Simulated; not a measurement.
AlClH2Se, SMILES [Cl][AlH][SeH], a comparison of dispersion corrections

With the DFT code, driven from Python.

Typed at the interpreter:
```pycon
>>> import warnings
>>> import dft as az
>>> GEOMETRY = '''
... Cl   -2.25860   -0.16230   -0.94390
... Al   -0.47200   -0.43410    0.22980
... Se    1.03420    1.38670    0.55470
... H    -0.07950   -1.85800    0.84800
... H     1.82580    0.99410   -0.72990
... '''
>>> warnings.simplefilter('ignore', az.DeckWarning)
>>> mol = az.Crystal.molecule()
>>> for line in GEOMETRY.strip().splitlines():
...     symbol, *xyz = line.split()
...     mol = mol.atom(symbol, [float(v) for v in xyz])
...
>>> job = mol.calculation().basis(gaussian='def2-SVP')
>>> for name in ['r2scan', 'pbe0']:
...     for correction in ('d3bj', 'd4'):
...         rep = job.functional(name, dispersion=correction).run().report
...         print(f'{name:8s} {correction:5s} total {rep["free_energy_ev"]:.5f} eV, of which dispersion {1000 * rep["dispersion"]["energy"]["ev"]:.2f} meV')
...
r2scan   d3bj  total -84488.78898 eV, of which dispersion -31.12 meV
r2scan   d4    total -84488.78304 eV, of which dispersion -25.18 meV
pbe0     d3bj  total -84475.47556 eV, of which dispersion -104.41 meV
pbe0     d4    total -84475.46864 eV, of which dispersion -97.50 meV
```

Reading the output:
- Total energies depend on the basis set; only differences at equal settings carry meaning.
- The geometry is a force-field or estimated start, not a minimum of this method, and the basis set is short of its limit. D4 holds the three-body term, and d3bj doesn't.
- A dispersion term here runs with damping parameters fitted for another variant or functional.
- The script silences the warnings on its input, which a real study should read.
- Finished in 14 s on 1 thread of Arm Neoverse V2, on a shared host, peak memory 0.21 GiB.
